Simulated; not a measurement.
# Ga4SeS: what a guessed cell relaxes into, part 2 of 2

Where does this trial cell of Ga4SeS go when cell and atoms are let free?

DFT PBE, scalar-relativistic, plane waves, PAW. The steps go on from the part before.

### 3 Final relaxation

Input file input.yaml:

```yaml
crystal:
  lattice:
    - [0.0, 4.02371145, 4.02371145]
    - [4.02371145, 0.0, 4.02371145]
    - [4.02371145, 4.02371145, 0.0]
  atoms:
    - { symbol: Ga, position: [0.12964863, 0.62345046, 0.62345046] }
    - { symbol: Ga, position: [0.62345046, 0.12964863, 0.62345046] }
    - { symbol: Ga, position: [0.62345046, 0.62345046, 0.62345046] }
    - { symbol: Ga, position: [0.62345046, 0.62345046, 0.12964863] }
    - { symbol: Se, position: [0.0, 0.0, 0.0] }
    - { symbol: S, position: [0.25, 0.25, 0.25] }
basis:
  ecutwfc: 420
kpoints:
  mp_grid: { grid: [8, 8, 8] }
hamiltonian:
  xc: pbe
scf:
  occupations: { method: gaussian, width: 0.1 }
output:
  forces: true
  stress: true
  eigenvalues: true
  write_density: true
  write_potential: true
  elf: true
  volumetric_format: npy
relax:
  adjacent_minimum: "off"
  f_tol: 0.01
  max_steps: 80
  cell: { stress_tol: 0.05 }
```

On the command line:

```console
$ dft run input.yaml --threads 1 --pin off --max-ram 2560MiB --backend cpu --events-out ev --progress --plain --runs-dir out
```

What it wrote:

```text
Warning: RAYON_NUM_THREADS=1 ignored (pool sized by the plan → 1); use --threads N
Engine: dft, x86_64-unknown-linux-gnu
Pseudopotentials: kind: paw
Pseudopotential: Ga, paw, valence charge 13, recommended cutoff 420 eV (normal), Ga.paw
Pseudopotential: Se, paw, valence charge 16, recommended cutoff 420 eV (normal), Se.paw
Pseudopotential: S, paw, valence charge 6, recommended cutoff 420 eV (normal), S.paw
Functional definition: PBE
  parameter kappa = 0.804
  parameter beta = 0.06672455060314922
  exchange = pbe_x(kappa = kappa, mu = beta*pi^2/3)
  correlation = pbe_c(beta = beta)
Crystal: 6 atoms, lattice volume = 130.290 Å³
Basis set: ecut = 420 eV, 2637 PW (Γ), exchange–correlation on 80×80×80 points (8 copies of the dense FFT grid, shifted against one another)
Bands: 45, of which v1, the nominal top of the filled ones, is band 37 counted from 1 (36 counted from 0)
Symmetry: 24 space group operations
Space group: F-43m (ITA 216), of the structure as read, at distance tolerance 5.1e-5 Å
k-points: 29 of 512 (time reversal used)
Non-local potential: Ga, projectors of the file, l = 0: 2, l = 1: 2, l = 2: 3, l = 3: 1
Non-local potential: Se, projectors of the file, l = 0: 2, l = 1: 2, l = 2: 3, l = 3: 1
Non-local potential: S, projectors of the file, l = 0: 2, l = 1: 2, l = 2: 2
PAW form: soft (Blöchl's): semilocal exchange-correlation on the pseudo side does not see the compensation charge
PAW one-centre angular grid: Ga, 590 points (default); XC on 64 Gauss nodes
PAW one-centre angular grid: Se, 590 points (default); XC on 64 Gauss nodes
PAW one-centre angular grid: S, 110 points (default); XC on 64 Gauss nodes
Initial density: superposition of atomic densities (neutral atoms: chi_scale 0, normalization atom), corrected by the library's trained network
Initial wavefunctions: pseudopotential atomic-orbital guess
Functional: x = pbe(κ = 0.804, μ = 0.2195149727645171), c = pbe(β = 0.06672455060314922)
SCF iter   1: F=—  HF=-21502.117902 eV  |F-HF|=—  |Δ(HF+E_count)|=         —  Δρ=2.39e-3  dr2=1.71e-2  ethr=1.77e-3  ⟨swp⟩=6.3  Hψ=4799  notcnv=0  defer=3
preconditioner: auto → Kerker (q_TF=auto, 2.483 Å⁻¹)  [metal: Δε(μ)=0.041 eV  Ē_g=13.956 eV  σ=0.100 eV  W_gap=0.23  n_scr=26 (ndim 8)  ℏωp=26.0 eV  f_vac=0.000  D(μ)=3.57/eV (n_scr^D=26)]
SCF iter   2: F=—  HF=-21502.113627 eV  |F-HF|=—  |Δ(HF+E_count)|=   4.27e-3  Δρ=1.57e-3  dr2=7.88e-3  ethr=2.31e-5  ⟨swp⟩=2.0  Hψ=2109  notcnv=0  defer=4
SCF iter   3: F=—  HF=-21502.113014 eV  |F-HF|=—  |Δ(HF+E_count)|=   6.14e-4  Δρ=9.79e-4  dr2=1.18e-3  ethr=1.06e-5  ⟨swp⟩=2.0  Hψ=2099  notcnv=0  defer=4
SCF iter   4: F=—  HF=-21502.111823 eV  |F-HF|=—  |Δ(HF+E_count)|=   1.19e-3  Δρ=2.37e-4  dr2=5.54e-5  ethr=1.59e-6  ⟨swp⟩=2.0  Hψ=2090  notcnv=0  defer=4
SCF iter   5: F=—  HF=-21502.111796 eV  |F-HF|=—  |Δ(HF+E_count)|=   2.77e-5  Δρ=9.00e-5  dr2=1.41e-5  ethr=7.49e-8  ⟨swp⟩=2.0  Hψ=2286  notcnv=0  defer=4
SCF iter   6: F=—  HF=-21502.111793 eV  |F-HF|=—  |Δ(HF+E_count)|=   2.85e-6  Δρ=3.92e-5  dr2=1.89e-6  ethr=1.91e-8  ⟨swp⟩=2.0  Hψ=2302  notcnv=0  defer=4
SCF iter   7: F=—  HF=-21502.111792 eV  |F-HF|=—  |Δ(HF+E_count)|=   1.25e-6  Δρ=1.10e-5  dr2=1.21e-7  ethr=2.55e-9  ⟨swp⟩=2.0  Hψ=2303  notcnv=0  defer=4
SCF iter   8: F=-21502.111792 eV  HF=-21502.111792 eV  |F-HF|=1.01e-8  |Δ(HF+E_count)|=   3.50e-8  Δρ=3.50e-6  dr2=9.09e-9  ethr=1.35e-10  ⟨swp⟩=10.9  Hψ=8472  notcnv=0
SCF 1 converged in 8 iterations: F = -21502.111792 eV  dr2 = 9.09e-9
relax step   1: F+E_penalty+E_count = -21502.11179167 eV  Δ(F+E_penalty+E_count) = +0.000e0 eV  max|allowed force component| = 1.408e-1 eV/Å  Δτ_max = 0.0000 Å  P = -2.052 GPa  Ω = 130.290 Å³  (8 SCF iters, dr2 threshold 1.00e-7 eV, accepted)
Crystal: 6 atoms, lattice volume = 124.245 Å³
Basis set: ecut = 420 eV, 2421 PW (Γ), exchange–correlation on 80×80×80 points (8 copies of the dense FFT grid, shifted against one another)
Initial density: handed on by an earlier stage of this run
Initial wavefunctions: those handed on with the density
iter 1 solved again at ethr=1.11e-4 eV; its pass at ethr=3.10e-3 eV (dr2=8.24e-2 eV) is discarded
SCF iter   1: F=—  HF=-21502.181062 eV  |F-HF|=—  |Δ(HF+E_count)|=         —  Δρ=4.65e-3  dr2=8.27e-2  ethr=1.11e-4  ⟨swp⟩=1.1  Hψ=5996  notcnv=0
preconditioner: auto → Kerker (q_TF=auto, 2.503 Å⁻¹)  [metal: Δε(μ)=0.019 eV  Ē_g=14.113 eV  σ=0.100 eV  W_gap=0.11  n_scr=26 (ndim 8)  ℏωp=26.7 eV  f_vac=0.000  D(μ)=4.10/eV (n_scr^D=26)]
SCF iter   2: F=—  HF=-21502.171088 eV  |F-HF|=—  |Δ(HF+E_count)|=   9.97e-3  Δρ=2.72e-3  dr2=3.23e-2  ethr=1.11e-4  ⟨swp⟩=1.0  Hψ=1305  notcnv=0
SCF iter   3: F=—  HF=-21502.165091 eV  |F-HF|=—  |Δ(HF+E_count)|=   6.00e-3  Δρ=6.06e-4  dr2=9.56e-4  ethr=4.37e-5  ⟨swp⟩=2.4  Hψ=1978  notcnv=0
SCF iter   4: F=—  HF=-21502.164846 eV  |F-HF|=—  |Δ(HF+E_count)|=   2.45e-4  Δρ=3.29e-4  dr2=1.32e-4  ethr=1.29e-6  ⟨swp⟩=2.1  Hψ=2283  notcnv=0
SCF iter   5: F=—  HF=-21502.164822 eV  |F-HF|=—  |Δ(HF+E_count)|=   2.41e-5  Δρ=9.60e-5  dr2=1.73e-5  ethr=1.79e-7  ⟨swp⟩=2.0  Hψ=1895  notcnv=0
SCF iter   6: F=—  HF=-21502.164817 eV  |F-HF|=—  |Δ(HF+E_count)|=   5.45e-6  Δρ=5.60e-5  dr2=3.74e-6  ethr=2.33e-8  ⟨swp⟩=2.0  Hψ=2383  notcnv=0
SCF iter   7: F=-21502.164817 eV  HF=-21502.164817 eV  |F-HF|=4.04e-8  |Δ(HF+E_count)|=   5.48e-7  Δρ=1.32e-5  dr2=2.98e-7  ethr=8.11e-10  ⟨swp⟩=6.6  Hψ=8849  notcnv=0
SCF 2 converged in 7 iterations: F = -21502.164817 eV  dr2 = 2.98e-7
relax step   2: F+E_penalty+E_count = -21502.16481745 eV  Δ(F+E_penalty+E_count) = -5.303e-2 eV  max|allowed force component| = 7.736e-2 eV/Å  Δτ_max = 0.0295 Å  P = -0.191 GPa  Ω = 124.245 Å³  energy of the carried Pulay correction = +1.134e-3 eV  (7 SCF iters, dr2 threshold 6.00e-7 eV, accepted)
Crystal: 6 atoms, lattice volume = 123.505 Å³
iter 1 solved again at ethr=4.63e-6 eV; its pass at ethr=3.10e-3 eV (dr2=3.43e-3 eV) is discarded
SCF iter   1: F=—  HF=-21502.168579 eV  |F-HF|=—  |Δ(HF+E_count)|=         —  Δρ=1.13e-3  dr2=3.58e-3  ethr=4.63e-6  ⟨swp⟩=1.2  Hψ=4906  notcnv=0
preconditioner: auto → Kerker (q_TF=auto, 2.505 Å⁻¹)  [metal: Δε(μ)=0.015 eV  Ē_g=14.106 eV  σ=0.100 eV  W_gap=0.09  n_scr=26 (ndim 8)  ℏωp=26.7 eV  f_vac=0.000  D(μ)=3.64/eV (n_scr^D=26)]
SCF iter   2: F=—  HF=-21502.167998 eV  |F-HF|=—  |Δ(HF+E_count)|=   5.81e-4  Δρ=6.26e-4  dr2=1.36e-3  ethr=4.63e-6  ⟨swp⟩=1.0  Hψ=1305  notcnv=0
SCF iter   3: F=—  HF=-21502.167701 eV  |F-HF|=—  |Δ(HF+E_count)|=   2.97e-4  Δρ=1.50e-4  dr2=3.70e-5  ethr=1.84e-6  ⟨swp⟩=2.5  Hψ=2264  notcnv=0
SCF iter   4: F=—  HF=-21502.167705 eV  |F-HF|=—  |Δ(HF+E_count)|=   4.44e-6  Δρ=8.72e-5  dr2=7.30e-6  ethr=5.00e-8  ⟨swp⟩=2.0  Hψ=2156  notcnv=0
SCF iter   5: F=—  HF=-21502.167700 eV  |F-HF|=—  |Δ(HF+E_count)|=   5.83e-6  Δρ=1.83e-5  dr2=8.05e-7  ethr=9.87e-9  ⟨swp⟩=2.0  Hψ=1893  notcnv=0
SCF iter   6: F=-21502.167700 eV  HF=-21502.167700 eV  |F-HF|=2.79e-9  |Δ(HF+E_count)|=   8.60e-8  Δρ=7.23e-6  dr2=7.03e-8  ethr=5.05e-10  ⟨swp⟩=9.7  Hψ=9178  notcnv=0
SCF 3 converged in 6 iterations: F = -21502.167700 eV  dr2 = 7.03e-8
  Residual-converged pass: ⟨swp⟩=1.0  Hψ=1421  notcnv=0  max |occ|·‖R‖ = 7.1e-9 eV (tolerance 1.0e-8 eV)  dr2=7.03e-8  dr2_onsite=1.65e-8  max |Δocc| = 4.5e-11
relax step   3: F+E_penalty+E_count = -21502.16769971 eV  Δ(F+E_penalty+E_count) = -2.882e-3 eV  max|allowed force component| = 1.587e-2 eV/Å  Δτ_max = 0.0116 Å  P = +0.068 GPa  Ω = 123.505 Å³  energy of the carried Pulay correction = +1.276e-3 eV  (6 SCF iters, dr2 threshold 3.74e-7 eV, accepted)
Crystal: 6 atoms, lattice volume = 123.702 Å³
iter 1 solved again at ethr=2.12e-7 eV; its pass at ethr=3.10e-3 eV (dr2=1.57e-4 eV) is discarded
SCF iter   1: F=—  HF=-21502.167834 eV  |F-HF|=—  |Δ(HF+E_count)|=         —  Δρ=2.23e-4  dr2=1.60e-4  ethr=2.12e-7  ⟨swp⟩=1.8  Hψ=5119  notcnv=0
preconditioner: auto → Kerker (q_TF=auto, 2.504 Å⁻¹)  [metal: Δε(μ)=0.034 eV  Ē_g=14.099 eV  σ=0.100 eV  W_gap=0.19  n_scr=26 (ndim 8)  ℏωp=26.7 eV  f_vac=0.000  D(μ)=3.55/eV (n_scr^D=26)]
SCF iter   2: F=—  HF=-21502.167811 eV  |F-HF|=—  |Δ(HF+E_count)|=   2.26e-5  Δρ=1.26e-4  dr2=6.20e-5  ethr=2.12e-7  ⟨swp⟩=1.0  Hψ=1305  notcnv=0
SCF iter   3: F=—  HF=-21502.167803 eV  |F-HF|=—  |Δ(HF+E_count)|=   8.62e-6  Δρ=2.89e-5  dr2=1.68e-6  ethr=8.38e-8  ⟨swp⟩=2.7  Hψ=2086  notcnv=0
SCF iter   4: F=—  HF=-21502.167805 eV  |F-HF|=—  |Δ(HF+E_count)|=   2.48e-6  Δρ=1.61e-5  dr2=2.42e-7  ethr=2.27e-9  ⟨swp⟩=2.0  Hψ=2179  notcnv=0
SCF iter   5: F=—  HF=-21502.167805 eV  |F-HF|=—  |Δ(HF+E_count)|=   1.92e-7  Δρ=3.84e-6  dr2=2.82e-8  ethr=3.28e-10  ⟨swp⟩=2.0  Hψ=1890  notcnv=0
SCF iter   6: F=-21502.167805 eV  HF=-21502.167805 eV  |F-HF|=5.57e-10  |Δ(HF+E_count)|=   2.85e-9  Δρ=1.78e-6  dr2=4.12e-9  ethr=2.13e-11  ⟨swp⟩=6.8  Hψ=7025  notcnv=0
SCF 4 converged in 6 iterations: F = -21502.167805 eV  dr2 = 4.12e-9
relax step   4: F+E_penalty+E_count = -21502.16780499 eV  Δ(F+E_penalty+E_count) = -1.053e-4 eV  max|allowed force component| = 1.112e-4 eV/Å  Δτ_max = 0.0020 Å  P = -0.005 GPa  Ω = 123.702 Å³  energy of the carried Pulay correction = +1.238e-3 eV  (6 SCF iters, dr2 threshold 1.57e-8 eV, accepted)
Initial wavefunctions: pseudopotential atomic-orbital guess (no wavefunctions were taken with the density)
iter 1 solved again at ethr=5.62e-8 eV; its pass at ethr=3.10e-3 eV (dr2=4.16e-5 eV) is discarded
SCF iter   1: F=—  HF=-21502.166485 eV  |F-HF|=—  |Δ(HF+E_count)|=         —  Δρ=5.20e-5  dr2=1.22e-6  ethr=5.62e-8  ⟨swp⟩=3.1  Hψ=7951  notcnv=0
preconditioner: auto → Kerker (q_TF=auto, 2.504 Å⁻¹)  [metal: Δε(μ)=0.032 eV  Ē_g=14.100 eV  σ=0.100 eV  W_gap=0.17  n_scr=26 (ndim 8)  ℏωp=26.7 eV  f_vac=0.000  D(μ)=3.57/eV (n_scr^D=26)]
SCF iter   2: F=—  HF=-21502.166493 eV  |F-HF|=—  |Δ(HF+E_count)|=   7.76e-6  Δρ=5.84e-5  dr2=2.06e-6  ethr=1.65e-9  ⟨swp⟩=2.0  Hψ=2313  notcnv=0
SCF iter   3: F=—  HF=-21502.166493 eV  |F-HF|=—  |Δ(HF+E_count)|=   1.21e-7  Δρ=1.73e-5  dr2=2.02e-7  ethr=1.65e-9  ⟨swp⟩=2.0  Hψ=2167  notcnv=0
SCF iter   4: F=—  HF=-21502.166493 eV  |F-HF|=—  |Δ(HF+E_count)|=   2.02e-7  Δρ=2.81e-6  dr2=1.41e-8  ethr=2.73e-10  ⟨swp⟩=2.0  Hψ=2160  notcnv=0
SCF iter   5: F=—  HF=-21502.166493 eV  |F-HF|=—  |Δ(HF+E_count)|=   1.46e-8  Δρ=1.14e-6  dr2=1.76e-9  ethr=1.91e-11  ⟨swp⟩=2.0  Hψ=2382  notcnv=0
SCF iter   6: F=—  HF=-21502.166493 eV  |F-HF|=—  |Δ(HF+E_count)|=  4.04e-10  Δρ=3.95e-7  dr2=2.51e-10  ethr=2.38e-12  ⟨swp⟩=2.0  Hψ=2383  notcnv=0
SCF iter   7: F=-21502.166493 eV  HF=-21502.166493 eV  |F-HF|=1.09e-11  |Δ(HF+E_count)|=  4.37e-11  Δρ=9.31e-8  dr2=1.48e-11  ethr=1.00e-12  ⟨swp⟩=5.3  Hψ=5822  notcnv=0
SCF 5 converged in 7 iterations: F = -21502.166493 eV  dr2 = 1.48e-11
relax step   5: F+E_penalty+E_count = -21502.16649264 eV  Δ(F+E_penalty+E_count) = +1.312e-3 eV  max|allowed force component| = 1.118e-4 eV/Å  Δτ_max = 0.0000 Å  P = -0.001 GPa  Ω = 123.702 Å³  stress off target by 1.43e-3 GPa  SCF on the basis re-selected at this cell (its energy is not comparable with the rows above)  (7 SCF iters)
basis re-selected at this cell: Δ(F+E_penalty+E_count) = +1.312e-3 eV, ΔP = +0.003 GPa vs the last step (what re-selecting the basis moved, of the pressure what is left beyond the Pulay correction that the steps carried, after the strain that the cell walked since its last selection, with what the two solves' SCF thresholds leave and, on support functions, any second-order correction that the steps lacked; it is no measure of the basis error at this ecutwfc). This SCF's stress stands 1.43e-3 GPa from its target on what of the cell is left free (relax.cell.stress_tol is 5.00e-2 GPa) and its largest allowed force component is 1.12e-4 eV/Å (relax.f_tol is 1.00e-2 eV/Å): within both
SCF converged after 7 iterations
Free energy (F): -21502.166493 eV
Harris-Foulkes:  -21502.166493 eV  (|F-HF|=1.09e-11)
Internal energy: -21502.148649 eV  (E = F + TS)
E sigma→0 (E₀):  -21502.157571 eV
Entropy (-TS):   -0.017844 eV (-2.974 meV/atom)
Fermi energy:    7.987969 eV
--- Per-component energies (eV) ---
  E_band       = -578.564979
  E_kinetic    = 676.611749
  E_local      = -10201.296529  (includes V_loc(G=0)·N_el)
  E_nonlocal   = 1119.723609
  E_hartree    = 4820.737105
  E_xc         = -476.938309
  E_vxc        = -414.971119  (∫ρ·V_xc dr)
  E_paw        = -10448.520831  (= ΣΔE_a)
  E_vpaw       = -1400.106174  (= ΣTr[D̂ρ^β])
  E_aug_tail   = -0.000949  (compensation charges beyond the density's cutoff)
  E_ewald      = -6992.464494
  E_smearing   = -0.017844  (= −TS)
  E_closure    = 0.000000  (closes the sum)
  Σ components = -21502.166493   (vs F -21502.166493, Δ=0.00e0)
--- Forces (eV/Å), atoms counted from 1 ---
  atom   1  Ga    -0.00011177     0.00011177     0.00011177
  atom   2  Ga     0.00011177    -0.00011177     0.00011177
  atom   3  Ga    -0.00011177    -0.00011177    -0.00011177
  atom   4  Ga     0.00011177     0.00011177    -0.00011177
  atom   5  Se    -0.00000000    -0.00000000    -0.00000000
  atom   6  S      0.00000000     0.00000000     0.00000000
  max |Σ_I F_I| component: 1.54e-16 eV/Å
--- Stress (GPa, compression-positive) ---
       -0.001427      -0.000000      -0.000000
       -0.000000      -0.001427       0.000000
        0.000000       0.000000      -0.001427
  P = ⅓ Tr σ = -0.0014 GPa (-0.014 kbar)
--- Band table (eV; the first three rows and the last of 29) ---
  k-point 0: bands = ["-39.2151", "-39.2151", "-39.2146", "-39.2146", "-39.2146", "-7.0328", "-6.8803", "-6.8803", "-6.8803", "-6.8566", "-6.8566", "-6.7215", "-6.7215", "-6.7215", "-6.5948", "-6.5948", "-6.5948", "-6.5804", "-6.5804", "-6.5424", "-6.5424", "-6.5424", "-6.4441", "-6.4441", "-6.4441", "-4.8157", "-2.8969", "0.0892", "4.4662", "4.8541", "4.8541", "4.8541", "5.0830", "5.0830", "5.0830", "6.2379", "6.2379", "6.2379", "8.6318", "8.6318", "10.7819", "10.7819", "10.7819", "16.0392", "17.2295"]
  k-point 1: bands = ["-39.2151", "-39.2151", "-39.2146", "-39.2146", "-39.2146", "-7.0199", "-6.8771", "-6.8723", "-6.8723", "-6.8486", "-6.8486", "-6.7227", "-6.7172", "-6.7172", "-6.5983", "-6.5983", "-6.5949", "-6.5829", "-6.5829", "-6.5571", "-6.5434", "-6.5434", "-6.4587", "-6.4587", "-6.4441", "-4.7543", "-2.9342", "0.0212", "3.5463", "4.5123", "4.5123", "4.6719", "5.6014", "5.6014", "5.9037", "5.9037", "6.2461", "6.8155", "9.1359", "9.1359", "10.2671", "10.7285", "10.7285", "16.1670", "16.1670"]
  k-point 2: bands = ["-39.2151", "-39.2151", "-39.2146", "-39.2146", "-39.2146", "-6.9875", "-6.8652", "-6.8627", "-6.8627", "-6.8141", "-6.8141", "-6.7258", "-6.7045", "-6.7045", "-6.6120", "-6.6120", "-6.5983", "-6.5952", "-6.5865", "-6.5865", "-6.5480", "-6.5480", "-6.4966", "-6.4966", "-6.4441", "-4.5855", "-3.0402", "-0.1693", "2.6335", "4.2696", "4.2696", "4.8181", "5.3011", "5.3011", "6.3699", "6.3699", "7.2762", "8.1318", "9.4680", "10.1320", "10.1320", "10.5873", "10.5873", "14.8205", "14.8205"]
  k-point 28: bands = ["-39.2151", "-39.2151", "-39.2146", "-39.2146", "-39.2146", "-6.8309", "-6.8307", "-6.8295", "-6.8273", "-6.7246", "-6.7245", "-6.7227", "-6.7195", "-6.6664", "-6.6659", "-6.6542", "-6.6516", "-6.6309", "-6.6291", "-6.5952", "-6.5949", "-6.5543", "-6.5533", "-6.5394", "-6.5391", "-4.0146", "-3.3985", "0.1445", "0.1816", "3.5364", "3.6849", "5.1310", "5.2183", "7.6334", "7.7900", "7.7978", "7.9570", "9.5868", "9.6030", "9.7715", "9.9031", "12.1998", "12.3559", "12.9856", "13.1661"]
--- Relaxed structure (4 steps of the walk, 4 accepted, 1 SCFs on fresh bases) ---
  F+E_penalty+E_count = -21502.16649264 eV   max|allowed force component| = 1.118e-4 eV/Å   (the final SCF, on the basis selected at the relaxed cell)
  cell:  # Å, volume = 123.7024 Å³
    - [5.859677837829929e-33, 3.954722719813864, 3.954722719813864]
    - [3.954722719813864, 1.961718232664802e-33, 3.954722719813864]
    - [3.954722719813864, 3.954722719813864, 3.8470058848361704e-33]
  atoms:
    - { symbol: Ga, position: [0.12536933850255583, 0.6248768871658148, 0.6248768871658147] }
    - { symbol: Ga, position: [0.6248768871658148, 0.12536933850255583, 0.6248768871658147] }
    - { symbol: Ga, position: [0.6248768871658148, 0.6248768871658148, 0.6248768871658148] }
    - { symbol: Ga, position: [0.6248768871658148, 0.6248768871658148, 0.12536933850255583] }
    - { symbol: Se, position: [-1.1443569343484789e-17, -1.1677095503224889e-17, -1.1641168401726413e-17] }
    - { symbol: S, position: [0.25, 0.25, 0.25] }
```

Wall time 25 s (1 thread of AMD EPYC 9R45 (Zen 5), shared host); peak memory 0.53 GiB.

The steps of the relaxation:

| step | E - E(step 1) (eV/cell) | largest force component (eV/Å) | pressure (GPa) | volume (Å³) |
| --- | --- | --- | --- | --- |
| 1 | 0.0000 | 0.1408 | -2.05 | 130.29 |
| 2 | -0.0530 | 0.0774 | -0.19 | 124.24 |
| 3 | -0.0559 | 0.0159 | 0.07 | 123.50 |
| 4 | -0.0560 | 0.0001 | 0.00 | 123.70 |
| 5 | -0.0547 | 0.0001 | 0.00 | 123.70 |

Step 1 is the start. Step 5 repeats the geometry before it on a plane-wave basis chosen anew for that cell, so its energy need not be comparable with the rows above.

Lengths and angles in the start's conventional setting:

|  | before | after | change |
| --- | --- | --- | --- |
| a (Å) | 8.047 | 7.909 | -1.7 % |
| b (Å) | 8.047 | 7.909 | -1.7 % |
| c (Å) | 8.047 | 7.909 | -1.7 % |
| volume (Å³/atom) | 21.71 | 20.62 | -5.1 % |
| shortest distance (Å) | 2.810 | 2.794 | -0.6 % |
| space group (0.01 Å) | F-43m | F-43m | same |

The run keeps the 24 symmetry operations of the start, so it could not have lowered the symmetry.

The maps below are laid out on this run's own conventional cell (a, b, c = 7.909, 7.909, 7.909 Å).

Density in a lattice plane of the grid's cell (edges 7.91 and 7.91 Å, at 0.125 of the third edge), which holds Ga.

Ten even steps from '0' (0.07 e/Å³) to '9' (34.12 e/Å³):
```
000000000000000000000000
000000000000003930000000
000000000000003930000000
000000000000000000000000
000000000000000000000000
000000000000000000000000
000000000000000000003930
000000000000000000003930
000000000000000000000000
000000000000000000000000
000000000000000000000000
003930000000000000000000
003930000000000000000000
000000000000000000000000
000000000000000000000000
000000000000000000000000
000000003930000000000000
000000003930000000000000
000000000000000000000000
000000000000000000000000
```
Columns run along the first of these edges and rows up along the second, over one cell in 24 and 20 even steps from the bottom left corner. Atoms in the plane (fractional): Ga at (0.12, 0.38), Ga at (0.62, 0.88), Ga at (0.38, 0.12), Ga at (0.88, 0.62).

ELF in the same plane.

Values, 12 rows by 12 columns:
```
0.68 0.41 0.09 0.16 0.16 0.20 0.30 0.11 0.12 0.28 0.20 0.55
0.20 0.09 0.38 0.69 0.51 0.16 0.28 0.12 0.11 0.30 0.21 0.20
0.20 0.16 0.69 0.83 0.69 0.16 0.20 0.28 0.30 0.36 0.30 0.28
0.28 0.16 0.51 0.69 0.38 0.09 0.20 0.20 0.21 0.30 0.11 0.12
0.30 0.20 0.16 0.16 0.09 0.41 0.68 0.55 0.20 0.28 0.12 0.11
0.37 0.30 0.28 0.20 0.20 0.68 0.77 0.68 0.20 0.20 0.28 0.30
0.30 0.11 0.12 0.28 0.20 0.55 0.68 0.41 0.09 0.16 0.16 0.20
0.28 0.12 0.11 0.30 0.21 0.20 0.20 0.09 0.38 0.69 0.51 0.16
0.20 0.28 0.30 0.36 0.30 0.28 0.20 0.16 0.69 0.83 0.69 0.16
0.20 0.20 0.21 0.30 0.11 0.12 0.28 0.16 0.51 0.69 0.38 0.09
0.68 0.55 0.20 0.28 0.12 0.11 0.30 0.20 0.16 0.16 0.09 0.41
0.77 0.68 0.20 0.20 0.28 0.30 0.37 0.30 0.28 0.20 0.20 0.68
```
Columns run along the first of these edges and rows up along the second, over one cell in 12 and 12 even steps from the bottom left corner. Atoms in the plane (fractional): Ga at (0.12, 0.38), Ga at (0.62, 0.88), Ga at (0.38, 0.12), Ga at (0.88, 0.62).

Both are smooth fields of the valence electrons: close to the nuclei they are not physical.

Outside the cores ELF peaks at 0.87 in the shell around S, 0.8 Å from S; 0.80 in the shell around Se, 0.8 Å from Se.

### 4 Summary of results

What follows sums up all 2 parts. Changes of volume or cell count from the first structure of part 1.

| quantity | value |
| --- | --- |
| symmetry at the end (tolerance 0.05 Å) | space group F-43m (No. 216) |
| conventional cell | a = 7.909 Å, b = 7.909 Å, c = 7.909 Å, α = 90.00°, β = 90.00°, γ = 90.00° |
| volume | 20.62 Å³/atom |
| energy over the elements | +0.18 eV/atom |
| gap on the mesh | none (metal) |

The space group F-43m (No. 216) is kept, and the volume per atom shrinks by 5.1 % from the first guess. With a positive formation energy it can't be a ground state. No finished test with a distortion of lower symmetry is shown, so the end may be a saddle point. The final runs have no spin polarisation, so no magnetic state was tried and one may lie lower.
